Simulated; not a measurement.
# Ta12CN12O: the cost of one run

Method: DFT PBE+D3(BJ), scalar-relativistic, plane waves, PAW.

2 further runs of the same task are left out: 2 set aside as unsound or not needed.

## 1. The starting structure

The structure is cubic, space group Fm-3m (No. 225). The conventional cell has a = 4.384 Å, b = 4.384 Å, c = 4.384 Å, α = 90.00°, β = 90.00°, γ = 90.00°. Around Ta (site symmetry m-3m) lie 6 N at 2.19 Å. N (site symmetry m-3m) is surrounded by 6 Ta at 2.19 Å.

Coordinates:

```cif
data_structure
_symmetry_space_group_name_H-M 'P 1'
_symmetry_Int_Tables_number 1
_cell_length_a 3.1001
_cell_length_b 3.1001
_cell_length_c 3.1001
_cell_angle_alpha 60.000
_cell_angle_beta 60.000
_cell_angle_gamma 60.000
_cell_volume 21.07
loop_
_atom_site_label
_atom_site_type_symbol
_atom_site_fract_x
_atom_site_fract_y
_atom_site_fract_z
_atom_site_occupancy
Ta1 Ta 0.50000 0.50000 0.50000 1
N1 N 0.00000 0.00000 0.00000 1
```

It is the result of an earlier relaxation at this level (volume 10.53 Å³/atom; gap on the mesh: none (metal)).

## 2. The grid

Atoms count from 1 in the order of the input.

CO (O end down) is moved over the surface cell at a fixed height above a rigid substrate; the origin of the map has the adsorbate above N21; the height is held at 3.60 Å.

First coordinate, position of O25 along the first surface vector, from above N21: 6 values from 0.000 to 0.833, periodic. Second coordinate, position of O25 along the second surface vector, from above N21: 6 values from 0.000 to 0.833, periodic.

Nothing else is relaxed. Points are written as (first, second).

The two vectors of the plane (Å): (3.100, 0.000, 0.000); (0.000, 3.100, 0.000).

## 3. Point (0/6, 0/6) of the map's two axes

The cell repeats along c, and a dipole correction in the vacuum removes the field between the copies.

The input, input.yaml:

```yaml
crystal:
  lattice:
    - [6.2001725115, 0.0, 0.0]
    - [0.0, 6.2001725115, 0.0]
    - [0.0, 0.0, 23.6408372278]
  atoms:
    - { symbol: Ta, position: [0.0, 0.0, 0.1691987454] }
    - { symbol: Ta, position: [0.0, 0.5, 0.1691987454] }
    - { symbol: Ta, position: [0.5, 0.0, 0.1691987454] }
    - { symbol: Ta, position: [0.5, 0.5, 0.1691987454] }
    - { symbol: "N", position: [0.25, 0.25, 0.1691987454] }
    - { symbol: "N", position: [0.25, 0.75, 0.1691987454] }
    - { symbol: "N", position: [0.75, 0.25, 0.1691987454] }
    - { symbol: "N", position: [0.75, 0.75, 0.1691987454] }
    - { symbol: Ta, position: [0.25, 0.25, 0.263914847] }
    - { symbol: Ta, position: [0.25, 0.75, 0.263914847] }
    - { symbol: Ta, position: [0.75, 0.25, 0.263914847] }
    - { symbol: Ta, position: [0.75, 0.75, 0.263914847] }
    - { symbol: "N", position: [0.0, 0.0, 0.2596240253] }
    - { symbol: "N", position: [0.0, 0.5, 0.2596240253] }
    - { symbol: "N", position: [0.5, 0.0, 0.2596240253] }
    - { symbol: "N", position: [0.5, 0.5, 0.2596240253] }
    - { symbol: Ta, position: [0.0, 0.0, 0.3497991444] }
    - { symbol: Ta, position: [0.0, 0.5, 0.3497991444] }
    - { symbol: Ta, position: [0.5, 0.0, 0.3497991444] }
    - { symbol: Ta, position: [0.5, 0.5, 0.3497991444] }
    - { symbol: "N", position: [0.25, 0.25, 0.3633897203] }
    - { symbol: "N", position: [0.25, 0.75, 0.3633897203] }
    - { symbol: "N", position: [0.75, 0.25, 0.3633897203] }
    - { symbol: "N", position: [0.75, 0.75, 0.3633897203] }
    - { symbol: O, position: [0.25, 0.25, 0.5156685912] }
    - { symbol: C, position: [0.25, 0.25, 0.5643132305] }
basis:
  ecutwfc: 420
kpoints:
  mp_grid: { grid: [5, 5, 1] }
hamiltonian:
  xc: pbe
  pseudopotentials: { kind: paw, paw: { folder: soft_1 } }
  dispersion: d3bj
scf:
  occupations: { method: gaussian, width: 0.1 }
output:
  forces: true
  eigenvalues: true
efield:
  axis: 3
  dipole_correction: true
  ramp_width: 0.04
```

The run is started by

```bash
> dft run input.yaml --threads 4 --pin off --max-ram 12288MiB --backend cpu --events-out ev --progress --plain --runs-dir out
```

Q: Estimate wall time and peak memory on 4 threads of Arm Neoverse V2, shared host.

About 31 s, with a peak of 2.5 GiB.
